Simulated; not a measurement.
**GeMo: from a guess to a relaxed structure**

Aim: relax a trial structure of GeMo and see where it ends.

Method: DFT PBE, scalar-relativistic, plane waves, PAW.

1 further run of the same task is left out (it didn't finish).

### Step 1. The starting structure

The structure is cubic, space group Fm-3m (No. 225). Conventional cell: a = 5.567 Å, b = 5.567 Å, c = 5.567 Å, α = 90.00°, β = 90.00°, γ = 90.00°. Around Ge (site symmetry m-3m) lie 6 Mo at 2.78 Å. Mo (site symmetry m-3m) has 6 Ge at 2.78 Å as nearest neighbours.

Structure file:

```
CELL_PARAMETERS angstrom
0.00000 2.78339 2.78339
2.78339 0.00000 2.78339
2.78339 2.78339 0.00000
ATOMIC_POSITIONS crystal
Ge 0.00000 0.00000 0.00000
Mo 0.50000 0.50000 0.50000
```

A structure generator made this guess: random cell by space group and Wyckoff sites (Fm-3m, No. 225). Lengths come from tabulated atomic sizes and are only a guess.

### Step 2. The guess as it stands, on a coarse mesh

File input.yaml:

```yaml
crystal:
  lattice:
    - [0.0, 2.78339285, 2.78339285]
    - [2.78339285, 0.0, 2.78339285]
    - [2.78339285, 2.78339285, 0.0]
  atoms:
    - { symbol: Ge, position: [0.0, 0.0, 0.0] }
    - { symbol: Mo, position: [0.5, 0.5, 0.5] }
basis:
  ecutwfc: 420
kpoints:
  mp_grid: { grid: [6, 6, 6] }
hamiltonian:
  xc: pbe
scf:
  occupations: { method: gaussian, width: 0.1 }
  lower_state_search: "off"
output:
  forces: true
  stress: true
  eigenvalues: true
```

Run with:

```sh
dft run input.yaml --threads 1 --pin off --max-ram 2560MiB --backend cpu --events-out ev --progress --plain --runs-dir out
```

Log:

```text
[... 32 lines left out ...]
SCF 1 converged in 7 iterations: F = -9249.324861 eV  dr2 = 1.21e-8
SCF converged after 7 iterations
Free energy (F): -9249.324861 eV
Harris-Foulkes:  -9249.324861 eV  (|F-HF|=1.42e-9)
Internal energy: -9249.304201 eV  (E = F + TS)
E sigma→0 (E₀):  -9249.314531 eV
Entropy (-TS):   -0.020659 eV (-10.330 meV/atom)
Fermi energy:    11.611438 eV
--- Per-component energies (eV) ---
  E_band       = -284.345296
  E_kinetic    = 544.065332
  E_local      = -3359.733187  (includes V_loc(G=0)·N_el)
  E_nonlocal   = 562.415057
  E_hartree    = 1356.332604
  E_xc         = -254.258732
  E_vxc        = -287.190867  (∫ρ·V_xc dr)
  E_paw        = -5221.136427  (= ΣΔE_a)
  E_vpaw       = -456.564621  (= ΣTr[D̂ρ^β])
  E_aug_tail   = 0.000382  (compensation charges beyond the density's cutoff)
  E_ewald      = -2876.989230
  E_smearing   = -0.020659  (= −TS)
  E_closure    = -0.000000  (closes the sum)
  Σ components = -9249.324861   (vs F -9249.324861, Δ=0.00e0)
--- Forces (eV/Å), atoms counted from 1 ---
  atom   1  Ge    -0.00000000     0.00000000     0.00000000
  atom   2  Mo     0.00000000    -0.00000000     0.00000000
  max |Σ_I F_I| component: 6.49e-29 eV/Å
--- Stress (GPa, compression-positive) ---
      -21.866571       0.000000      -0.000000
        0.000000     -21.866571      -0.000000
       -0.000000       0.000000     -21.866571
  P = ⅓ Tr σ = -21.8666 GPa (-218.666 kbar)
--- Band table (eV; the first three rows and the last of 16) ---
  k-point 0: bands = ["-49.5963", "-23.6365", "-23.6365", "-23.6365", "-12.6541", "-12.6541", "-12.6276", "-12.6276", "-12.6276", "1.5127", "10.6257", "10.6257", "10.6257", "10.9525", "10.9525", "13.8367", "13.8367", "13.8367"]
  k-point 1: bands = ["-49.5957", "-23.6475", "-23.6385", "-23.6385", "-12.6513", "-12.6513", "-12.6268", "-12.6262", "-12.6262", "1.8887", "9.9257", "10.1821", "10.1821", "10.9332", "10.9332", "12.8113", "14.9245", "14.9245"]
  k-point 2: bands = ["-49.5945", "-23.6693", "-23.6423", "-23.6423", "-12.6458", "-12.6458", "-12.6252", "-12.6234", "-12.6234", "2.8908", "8.0374", "9.3300", "9.3300", "11.4899", "11.4899", "12.4550", "16.7327", "16.7327"]
  k-point 15: bands = ["-49.5931", "-23.6697", "-23.6583", "-23.6541", "-12.6523", "-12.6460", "-12.6276", "-12.6210", "-12.6181", "3.5461", "8.6647", "9.0715", "9.3780", "12.1448", "12.2039", "12.3572", "12.6539", "13.2941"]
```

Run time: 0.47 s. Hardware: 1 thread of AMD EPYC 9R45 (Zen 5), shared host; peak memory 0.36 GiB.

The probe gives pressure -21.9 GPa, largest force 0.00 eV/Å, gap on this mesh none (metal). A cheap, loose relaxation comes first.

### Step 3. Coarse relaxation

Changes to input.yaml since step 2:

```diff
@@ -21 +21,6 @@
   eigenvalues: true
+relax:
+  adjacent_minimum: "off"
+  f_tol: 0.04
+  max_steps: 70
+  cell: { stress_tol: 0.4 }
```

Run with:

```sh
dft run input.yaml --threads 1 --pin off --max-ram 2560MiB --backend cpu --events-out ev --progress --plain --runs-dir out
```

Log:

```text
Warning: RAYON_NUM_THREADS=1 ignored (pool sized by the plan → 1); use --threads N
Engine: dft, x86_64-unknown-linux-gnu
Pseudopotentials: kind: paw
Pseudopotential: Ge, paw, valence charge 14, recommended cutoff 420 eV (normal), Ge.paw
Pseudopotential: Mo, paw, valence charge 14, recommended cutoff 420 eV (normal), Mo.paw
Functional definition: PBE
  parameter kappa = 0.804
  parameter beta = 0.06672455060314922
  exchange = pbe_x(kappa = kappa, mu = beta*pi^2/3)
  correlation = pbe_c(beta = beta)
Crystal: 2 atoms, lattice volume = 43.127 Å³
Basis set: ecut = 420 eV, 869 PW (Γ), exchange–correlation on 54×54×54 points (8 copies of the dense FFT grid, shifted against one another)
Bands: 18, of which v1, the nominal top of the filled ones, is band 14 counted from 1 (13 counted from 0)
Symmetry: 48 space group operations
Space group: Fm-3m (ITA 225), of the structure as read, at distance tolerance 3.5e-5 Å
k-points: 16 of 216
Non-local potential: Ge, projectors of the file, l = 0: 2, l = 1: 2, l = 2: 3, l = 3: 1
Non-local potential: Mo, projectors of the file, l = 0: 3, l = 1: 2, l = 2: 2, l = 3: 1
PAW form: soft (Blöchl's): semilocal exchange-correlation on the pseudo side does not see the compensation charge
PAW one-centre angular grid: Ge, 590 points (default); XC on 64 Gauss nodes
PAW one-centre angular grid: Mo, 590 points (default); XC on 64 Gauss nodes
Initial density: superposition of atomic densities (neutral atoms: chi_scale 0, normalization atom), corrected by the library's trained network
Initial wavefunctions: pseudopotential atomic-orbital guess
Functional: x = pbe(κ = 0.804, μ = 0.2195149727645171), c = pbe(β = 0.06672455060314922)
SCF iter   1: F=—  HF=-9249.326197 eV  |F-HF|=—  |Δ(HF+E_count)|=         —  Δρ=5.25e-3  dr2=2.09e-2  ethr=1.77e-3  ⟨swp⟩=5.8  Hψ=1290  notcnv=0
preconditioner: auto → Kerker (q_TF=auto, 2.539 Å⁻¹)  [metal: Δε(μ)=0.078 eV  Ē_g=15.622 eV  σ=0.100 eV  W_gap=0.42  n_scr=14 (ndim 8)  ℏωp=25.3 eV  f_vac=0.000  D(μ)=3.79/eV (n_scr^D=58)]
SCF iter   2: F=—  HF=-9249.325229 eV  |F-HF|=—  |Δ(HF+E_count)|=   9.68e-4  Δρ=2.78e-3  dr2=5.97e-3  ethr=7.45e-5  ⟨swp⟩=1.0  Hψ=416  notcnv=0
SCF iter   3: F=—  HF=-9249.324837 eV  |F-HF|=—  |Δ(HF+E_count)|=   3.92e-4  Δρ=3.50e-4  dr2=5.41e-5  ethr=2.13e-5  ⟨swp⟩=2.0  Hψ=329  notcnv=0
SCF iter   4: F=—  HF=-9249.324861 eV  |F-HF|=—  |Δ(HF+E_count)|=   2.36e-5  Δρ=9.41e-5  dr2=3.89e-6  ethr=1.93e-7  ⟨swp⟩=2.9  Hψ=548  notcnv=0
SCF iter   5: F=—  HF=-9249.324860 eV  |F-HF|=—  |Δ(HF+E_count)|=   4.23e-7  Δρ=4.25e-5  dr2=6.98e-7  ethr=1.39e-8  ⟨swp⟩=2.0  Hψ=404  notcnv=0
SCF iter   6: F=—  HF=-9249.324860 eV  |F-HF|=—  |Δ(HF+E_count)|=   1.99e-7  Δρ=1.46e-5  dr2=1.10e-7  ethr=2.49e-9  ⟨swp⟩=2.1  Hψ=438  notcnv=0
SCF iter   7: F=-9249.324861 eV  HF=-9249.324861 eV  |F-HF|=1.42e-9  |Δ(HF+E_count)|=   3.70e-8  Δρ=4.29e-6  dr2=1.21e-8  ethr=3.57e-10  ⟨swp⟩=4.1  Hψ=876  notcnv=0
SCF 1 converged in 7 iterations: F = -9249.324861 eV  dr2 = 1.21e-8
relax step   1: F+E_penalty+E_count = -9249.32486053 eV  Δ(F+E_penalty+E_count) = +0.000e0 eV  max|allowed force component| = 1.486e-29 eV/Å  Δτ_max = 0.0000 Å  P = -21.867 GPa  Ω = 43.127 Å³  (7 SCF iters, dr2 threshold 1.00e-7 eV, accepted)
Crystal: 2 atoms, lattice volume = 37.123 Å³
Basis set: ecut = 420 eV, 725 PW (Γ), exchange–correlation on 54×54×54 points (8 copies of the dense FFT grid, shifted against one another)
Initial density: handed on by an earlier stage of this run
Initial wavefunctions: those handed on with the density
iter 1 solved again at ethr=2.49e-4 eV; its pass at ethr=3.10e-3 eV (dr2=6.98e-2 eV) is discarded
SCF iter   1: F=—  HF=-9249.998697 eV  |F-HF|=—  |Δ(HF+E_count)|=         —  Δρ=1.04e-2  dr2=7.09e-2  ethr=2.49e-4  ⟨swp⟩=1.0  Hψ=1624  notcnv=0
preconditioner: auto → Kerker (q_TF=auto, 2.603 Å⁻¹)  [metal: Δε(μ)=0.073 eV  Ē_g=16.387 eV  σ=0.100 eV  W_gap=0.39  n_scr=14 (ndim 8)  ℏωp=27.3 eV  f_vac=0.000  D(μ)=3.70/eV (n_scr^D=58)]
SCF iter   2: F=—  HF=-9249.986499 eV  |F-HF|=—  |Δ(HF+E_count)|=   1.22e-2  Δρ=3.16e-3  dr2=2.44e-3  ethr=2.49e-4  ⟨swp⟩=2.0  Hψ=390  notcnv=0
SCF iter   3: F=—  HF=-9249.986723 eV  |F-HF|=—  |Δ(HF+E_count)|=   2.24e-4  Δρ=1.70e-3  dr2=5.35e-4  ethr=8.73e-6  ⟨swp⟩=2.0  Hψ=420  notcnv=0
SCF iter   4: F=—  HF=-9249.986900 eV  |F-HF|=—  |Δ(HF+E_count)|=   1.77e-4  Δρ=3.72e-4  dr2=2.80e-5  ethr=1.91e-6  ⟨swp⟩=2.2  Hψ=486  notcnv=0
SCF iter   5: F=—  HF=-9249.986887 eV  |F-HF|=—  |Δ(HF+E_count)|=   1.32e-5  Δρ=1.17e-4  dr2=2.56e-6  ethr=9.99e-8  ⟨swp⟩=2.1  Hψ=389  notcnv=0
SCF iter   6: F=—  HF=-9249.986890 eV  |F-HF|=—  |Δ(HF+E_count)|=   2.93e-6  Δρ=2.15e-5  dr2=2.22e-7  ethr=9.16e-9  ⟨swp⟩=2.0  Hψ=517  notcnv=0
SCF iter   7: F=-9249.986890 eV  HF=-9249.986890 eV  |F-HF|=1.22e-9  |Δ(HF+E_count)|=   7.60e-9  Δρ=2.81e-6  dr2=2.12e-9  ethr=7.14e-10  ⟨swp⟩=4.0  Hψ=870  notcnv=0
SCF 2 converged in 7 iterations: F = -9249.986890 eV  dr2 = 2.12e-9
relax step   2: F+E_penalty+E_count = -9249.98688952 eV  Δ(F+E_penalty+E_count) = -6.620e-1 eV  max|allowed force component| = 1.765e-29 eV/Å  Δτ_max = 0.0000 Å  P = -11.597 GPa  Ω = 37.123 Å³  energy of the carried Pulay correction = +9.968e-4 eV  (7 SCF iters, dr2 threshold 2.00e-7 eV, accepted)
Crystal: 2 atoms, lattice volume = 32.102 Å³
Basis set: ecut = 420 eV, 609 PW (Γ), exchange–correlation on 54×54×54 points (8 copies of the dense FFT grid, shifted against one another)
iter 1 solved again at ethr=8.42e-5 eV; its pass at ethr=3.10e-3 eV (dr2=2.36e-2 eV) is discarded
SCF iter   1: F=—  HF=-9250.062319 eV  |F-HF|=—  |Δ(HF+E_count)|=         —  Δρ=7.28e-3  dr2=2.41e-2  ethr=8.42e-5  ⟨swp⟩=1.0  Hψ=1630  notcnv=0
preconditioner: auto → Kerker (q_TF=auto, 2.667 Å⁻¹)  [metal: Δε(μ)=0.087 eV  Ē_g=17.115 eV  σ=0.100 eV  W_gap=0.40  n_scr=14 (ndim 8)  ℏωp=29.3 eV  f_vac=0.000  D(μ)=3.04/eV (n_scr^D=50)]
SCF iter   2: F=—  HF=-9250.060852 eV  |F-HF|=—  |Δ(HF+E_count)|=   1.47e-3  Δρ=4.64e-3  dr2=9.57e-3  ethr=8.42e-5  ⟨swp⟩=1.0  Hψ=288  notcnv=0
SCF iter   3: F=—  HF=-9250.059975 eV  |F-HF|=—  |Δ(HF+E_count)|=   8.77e-4  Δρ=8.70e-4  dr2=2.22e-4  ethr=3.42e-5  ⟨swp⟩=2.1  Hψ=338  notcnv=0
SCF iter   4: F=—  HF=-9250.059854 eV  |F-HF|=—  |Δ(HF+E_count)|=   1.21e-4  Δρ=2.95e-4  dr2=2.13e-5  ethr=7.94e-7  ⟨swp⟩=2.0  Hψ=424  notcnv=0
SCF iter   5: F=—  HF=-9250.059853 eV  |F-HF|=—  |Δ(HF+E_count)|=   1.24e-6  Δρ=6.90e-5  dr2=1.72e-6  ethr=7.60e-8  ⟨swp⟩=2.0  Hψ=512  notcnv=0
SCF iter   6: F=-9250.059853 eV  HF=-9250.059853 eV  |F-HF|=5.14e-8  |Δ(HF+E_count)|=   2.67e-7  Δρ=1.70e-5  dr2=9.99e-8  ethr=7.14e-10  ⟨swp⟩=5.4  Hψ=1294  notcnv=0
SCF 3 converged in 6 iterations: F = -9250.059853 eV  dr2 = 9.99e-8
relax step   3: F+E_penalty+E_count = -9250.05985256 eV  Δ(F+E_penalty+E_count) = -7.296e-2 eV  max|allowed force component| = 1.865e-29 eV/Å  Δτ_max = 0.0000 Å  P = +9.889 GPa  Ω = 32.102 Å³  energy of the carried Pulay correction = +1.953e-3 eV  (6 SCF iters, dr2 threshold 2.00e-7 eV, accepted)
Crystal: 2 atoms, lattice volume = 34.232 Å³
Basis set: ecut = 420 eV, 645 PW (Γ), exchange–correlation on 54×54×54 points (8 copies of the dense FFT grid, shifted against one another)
iter 1 solved again at ethr=1.45e-5 eV; its pass at ethr=3.10e-3 eV (dr2=4.07e-3 eV) is discarded
SCF iter   1: F=—  HF=-9250.111948 eV  |F-HF|=—  |Δ(HF+E_count)|=         —  Δρ=2.93e-3  dr2=4.08e-3  ethr=1.45e-5  ⟨swp⟩=1.1  Hψ=1784  notcnv=0
preconditioner: auto → Kerker (q_TF=auto, 2.638 Å⁻¹)  [metal: Δε(μ)=0.058 eV  Ē_g=16.700 eV  σ=0.100 eV  W_gap=0.32  n_scr=14 (ndim 8)  ℏωp=28.4 eV  f_vac=0.000  D(μ)=2.99/eV (n_scr^D=26)]
SCF iter   2: F=—  HF=-9250.111838 eV  |F-HF|=—  |Δ(HF+E_count)|=   1.10e-4  Δρ=1.90e-3  dr2=1.67e-3  ethr=1.45e-5  ⟨swp⟩=1.0  Hψ=288  notcnv=0
SCF iter   3: F=—  HF=-9250.111761 eV  |F-HF|=—  |Δ(HF+E_count)|=   7.74e-5  Δρ=4.49e-4  dr2=7.57e-5  ethr=5.97e-6  ⟨swp⟩=2.6  Hψ=429  notcnv=0
SCF iter   4: F=—  HF=-9250.111718 eV  |F-HF|=—  |Δ(HF+E_count)|=   4.29e-5  Δρ=1.34e-4  dr2=5.90e-6  ethr=2.70e-7  ⟨swp⟩=2.0  Hψ=413  notcnv=0
iter 5 did not close the SCF: its close was put off for the readings that it lacked (scf_convergence_deferred on its scf_iter line)
SCF iter   5: F=-9250.111719 eV  HF=-9250.111719 eV  |F-HF|=4.68e-8  |Δ(HF+E_count)|=   1.05e-6  Δρ=2.61e-5  dr2=1.93e-7  ethr=2.11e-8  ⟨swp⟩=3.0  Hψ=544  notcnv=0
SCF iter   6: F=-9250.111719 eV  HF=-9250.111719 eV  |F-HF|=6.05e-9  |Δ(HF+E_count)|=   5.35e-9  Δρ=5.61e-6  dr2=1.21e-8  ethr=6.88e-10  ⟨swp⟩=2.2  Hψ=1019  notcnv=0
SCF 4 converged in 6 iterations: F = -9250.111719 eV  dr2 = 1.21e-8
relax step   4: F+E_penalty+E_count = -9250.11171889 eV  Δ(F+E_penalty+E_count) = -5.187e-2 eV  max|allowed force component| = 1.989e-29 eV/Å  Δτ_max = 0.0000 Å  P = -1.382 GPa  Ω = 34.232 Å³  energy of the carried Pulay correction = +1.532e-3 eV  (6 SCF iters, dr2 threshold 2.00e-7 eV, accepted)
Crystal: 2 atoms, lattice volume = 33.930 Å³
iter 1 solved again at ethr=3.81e-7 eV; its pass at ethr=3.10e-3 eV (dr2=1.07e-4 eV) is discarded
SCF iter   1: F=—  HF=-9250.113113 eV  |F-HF|=—  |Δ(HF+E_count)|=         —  Δρ=4.45e-4  dr2=9.88e-5  ethr=3.81e-7  ⟨swp⟩=2.0  Hψ=1569  notcnv=0
preconditioner: auto → Kerker (q_TF=auto, 2.642 Å⁻¹)  [metal: Δε(μ)=0.084 eV  Ē_g=16.750 eV  σ=0.100 eV  W_gap=0.40  n_scr=14 (ndim 8)  ℏωp=28.5 eV  f_vac=0.000  D(μ)=3.11/eV (n_scr^D=50)]
SCF iter   2: F=—  HF=-9250.113104 eV  |F-HF|=—  |Δ(HF+E_count)|=   8.43e-6  Δρ=2.85e-4  dr2=3.94e-5  ethr=3.53e-7  ⟨swp⟩=1.0  Hψ=288  notcnv=0
SCF iter   3: F=—  HF=-9250.113101 eV  |F-HF|=—  |Δ(HF+E_count)|=   3.18e-6  Δρ=6.37e-5  dr2=1.54e-6  ethr=1.41e-7  ⟨swp⟩=2.3  Hψ=392  notcnv=0
iter 4 did not close the SCF: its close was put off for the readings that it lacked (scf_convergence_deferred on its scf_iter line)
SCF iter   4: F=-9250.113100 eV  HF=-9250.113100 eV  |F-HF|=3.08e-8  |Δ(HF+E_count)|=   7.74e-7  Δρ=1.96e-5  dr2=1.28e-7  ethr=5.49e-9  ⟨swp⟩=2.0  Hψ=412  notcnv=0
iter 5 did not close the SCF: its close was put off for the readings that it lacked (scf_convergence_deferred on its scf_iter line)
SCF iter   5: F=-9250.113100 eV  HF=-9250.113100 eV  |F-HF|=1.65e-9  |Δ(HF+E_count)|=   1.78e-8  Δρ=4.57e-6  dr2=5.99e-9  ethr=4.58e-10  ⟨swp⟩=2.9  Hψ=532  notcnv=0
SCF iter   6: F=-9250.113100 eV  HF=-9250.113100 eV  |F-HF|=1.13e-10  |Δ(HF+E_count)|=  1.56e-10  Δρ=8.50e-7  dr2=2.52e-10  ethr=2.14e-11  ⟨swp⟩=1.8  Hψ=857  notcnv=0
SCF 5 converged in 6 iterations: F = -9250.113100 eV  dr2 = 2.52e-10
relax step   5: F+E_penalty+E_count = -9250.11310026 eV  Δ(F+E_penalty+E_count) = -1.381e-3 eV  max|allowed force component| = 2.395e-29 eV/Å  Δτ_max = 0.0000 Å  P = -0.010 GPa  Ω = 33.930 Å³  energy of the carried Pulay correction = +1.590e-3 eV  (6 SCF iters, dr2 threshold 2.00e-7 eV, accepted)
Basis set: ecut = 420 eV, 645 PW (Γ), exchange–correlation on 50×50×50 points (8 copies of the dense FFT grid, shifted against one another)
Initial wavefunctions: pseudopotential atomic-orbital guess (no wavefunctions were taken with the density)
iter 1 solved again at ethr=1.86e-8 eV; its pass at ethr=3.10e-3 eV (dr2=5.22e-6 eV) is discarded
SCF iter   1: F=—  HF=-9250.111389 eV  |F-HF|=—  |Δ(HF+E_count)|=         —  Δρ=2.98e-4  dr2=4.17e-6  ethr=1.86e-8  ⟨swp⟩=3.4  Hψ=2159  notcnv=0
preconditioner: auto → Kerker (q_TF=auto, 2.642 Å⁻¹)  [metal: Δε(μ)=0.080 eV  Ē_g=16.747 eV  σ=0.100 eV  W_gap=0.38  n_scr=14 (ndim 8)  ℏωp=28.5 eV  f_vac=0.000  D(μ)=3.09/eV (n_scr^D=50)]
SCF iter   2: F=—  HF=-9250.111393 eV  |F-HF|=—  |Δ(HF+E_count)|=   4.23e-6  Δρ=1.82e-4  dr2=2.67e-6  ethr=1.49e-8  ⟨swp⟩=2.8  Hψ=559  notcnv=0
SCF iter   3: F=—  HF=-9250.111398 eV  |F-HF|=—  |Δ(HF+E_count)|=   5.12e-6  Δρ=6.07e-5  dr2=3.39e-7  ethr=9.53e-9  ⟨swp⟩=2.7  Hψ=512  notcnv=0
SCF iter   4: F=—  HF=-9250.111398 eV  |F-HF|=—  |Δ(HF+E_count)|=   3.85e-8  Δρ=9.05e-6  dr2=1.59e-8  ethr=1.21e-9  ⟨swp⟩=2.6  Hψ=549  notcnv=0
iter 5 did not close the SCF: its close was put off for the readings that it lacked (scf_convergence_deferred on its scf_iter line)
SCF iter   5: F=-9250.111398 eV  HF=-9250.111398 eV  |F-HF|=1.55e-10  |Δ(HF+E_count)|=   4.79e-9  Δρ=1.06e-6  dr2=2.92e-10  ethr=5.70e-11  ⟨swp⟩=2.0  Hψ=452  notcnv=0
SCF iter   6: F=-9250.111398 eV  HF=-9250.111398 eV  |F-HF|=3.64e-12  |Δ(HF+E_count)|=  2.73e-11  Δρ=2.00e-7  dr2=9.04e-12  ethr=1.04e-12  ⟨swp⟩=2.1  Hψ=1004  notcnv=0
SCF 6 converged in 6 iterations: F = -9250.111398 eV  dr2 = 9.04e-12
relax step   6: F+E_penalty+E_count = -9250.11139845 eV  Δ(F+E_penalty+E_count) = +1.702e-3 eV  max|allowed force component| = 1.499e-29 eV/Å  Δτ_max = 0.0000 Å  P = -0.014 GPa  Ω = 33.930 Å³  stress off target by 1.37e-2 GPa  SCF on the basis re-selected at this cell (its energy is not comparable with the rows above)  (6 SCF iters)
basis re-selected at this cell: Δ(F+E_penalty+E_count) = +1.702e-3 eV, ΔP = -0.004 GPa vs the last step (what re-selecting the basis moved, of the pressure what is left beyond the Pulay correction that the steps carried, after the strain that the cell walked since its last selection, with what the two solves' SCF thresholds leave and, on support functions, any second-order correction that the steps lacked; it is no measure of the basis error at this ecutwfc). The dense FFT grid was sized anew with the basis: this SCF ran on 25×25×25 points, the steps before it on 27×27×27, so part of this shift can come from that change (see relax.cell in the input reference). This SCF's stress stands 1.37e-2 GPa from its target on what of the cell is left free (relax.cell.stress_tol is 4.00e-1 GPa) and its largest allowed force component is 1.50e-29 eV/Å (relax.f_tol is 4.00e-2 eV/Å): within both
SCF converged after 6 iterations
Free energy (F): -9250.111398 eV
Harris-Foulkes:  -9250.111398 eV  (|F-HF|=3.64e-12)
Internal energy: -9250.095949 eV  (E = F + TS)
E sigma→0 (E₀):  -9250.103674 eV
Entropy (-TS):   -0.015450 eV (-7.725 meV/atom)
Fermi energy:    15.808393 eV
--- Per-component energies (eV) ---
  E_band       = -174.238951
  E_kinetic    = 554.207512
  E_local      = -3000.480895  (includes V_loc(G=0)·N_el)
  E_nonlocal   = 563.684314
  E_hartree    = 1229.830860
  E_xc         = -259.075619
  E_vxc        = -293.696667  (∫ρ·V_xc dr)
  E_paw        = -5221.812165  (= ΣΔE_a)
  E_vpaw       = -457.615477  (= ΣTr[D̂ρ^β])
  E_aug_tail   = 0.000474  (compensation charges beyond the density's cutoff)
  E_ewald      = -3116.450429
  E_smearing   = -0.015450  (= −TS)
  E_closure    = 0.000000  (closes the sum)
  Σ components = -9250.111398   (vs F -9250.111398, Δ=0.00e0)
--- Forces (eV/Å), atoms counted from 1 ---
  atom   1  Ge    -0.00000000     0.00000000     0.00000000
  atom   2  Mo     0.00000000    -0.00000000    -0.00000000
  max |Σ_I F_I| component: 2.89e-29 eV/Å
--- Stress (GPa, compression-positive) ---
       -0.013683      -0.000000      -0.000000
       -0.000000      -0.013683       0.000000
       -0.000000       0.000000      -0.013683
  P = ⅓ Tr σ = -0.0137 GPa (-0.137 kbar)
--- Band table (eV; the first three rows and the last of 16) ---
  k-point 0: bands = ["-45.2607", "-19.3422", "-19.3422", "-19.3422", "-8.6159", "-8.6159", "-8.5639", "-8.5639", "-8.5639", "4.2885", "14.3359", "14.3359", "14.3359", "14.9420", "14.9420", "18.5482", "18.5482", "18.5482"]
  k-point 1: bands = ["-45.2583", "-19.3753", "-19.3485", "-19.3485", "-8.6058", "-8.6058", "-8.5615", "-8.5600", "-8.5600", "4.7900", "13.4806", "13.8676", "13.8676", "14.8151", "14.8151", "17.6432", "20.0262", "20.0262"]
  k-point 2: bands = ["-45.2536", "-19.4405", "-19.3610", "-19.3610", "-8.5859", "-8.5859", "-8.5565", "-8.5521", "-8.5521", "6.1527", "11.3583", "12.7700", "12.7700", "15.6133", "15.6133", "17.1767", "22.2295", "22.4700"]
  k-point 15: bands = ["-45.2484", "-19.4391", "-19.4055", "-19.3948", "-8.6064", "-8.5889", "-8.5641", "-8.5461", "-8.5384", "6.8990", "12.0451", "12.3373", "13.0024", "16.5063", "16.7003", "16.8889", "17.4002", "18.5712"]
--- Relaxed structure (5 steps of the walk, 5 accepted, 1 SCFs on fresh bases) ---
  F+E_penalty+E_count = -9250.11139845 eV   max|allowed force component| = 1.499e-29 eV/Å   (the final SCF, on the basis selected at the relaxed cell)
  cell:  # Å, volume = 33.9303 Å³
    - [1.8566089305839273e-33, 2.5695230629507377, 2.5695230629507377]
    - [2.5695230629507377, 2.4521477952350064e-33, 2.5695230629507377]
    - [2.5695230629507377, 2.5695230629507377, 6.049029339223555e-35]
  atoms:
    - { symbol: Ge, position: [6.486900772481471e-36, 2.8830670099118117e-36, 2.8830670099609e-35] }
    - { symbol: Mo, position: [0.5, 0.5, 0.5] }
```

It took 2.7 s on 1 thread of AMD EPYC 9R45 (Zen 5), shared host; peak memory 0.38 GiB.

Step by step:

```csv
step,E - E(step 1) (eV/cell),largest force component (eV/Å),pressure (GPa),volume (Å³)
1,0.0000,0.0000,-21.87,43.13
2,-0.6620,0.0000,-11.60,37.12
3,-0.7350,0.0000,9.89,32.10
4,-0.7869,0.0000,-1.38,34.23
5,-0.7882,0.0000,-0.01,33.93
6,-0.7865,0.0000,-0.01,33.93
```

Step 1 is the start. Step 6 repeats the geometry before it on a plane-wave basis chosen anew for that cell, so its energy need not be comparable with the rows above.

Lengths and angles in the start's conventional setting:

|  | before | after | change |
| --- | --- | --- | --- |
| a (Å) | 5.567 | 5.139 | -7.7 % |
| b (Å) | 5.567 | 5.139 | -7.7 % |
| c (Å) | 5.567 | 5.139 | -7.7 % |
| volume (Å³/atom) | 21.56 | 16.97 | -21.3 % |
| shortest distance (Å) | 2.783 | 2.570 | -7.7 % |
| space group (0.01 Å) | Fm-3m | Fm-3m | same |

The run keeps the 48 symmetry operations of the start, so it could not have lowered the symmetry.

(Part 1 of 2 ends here.)
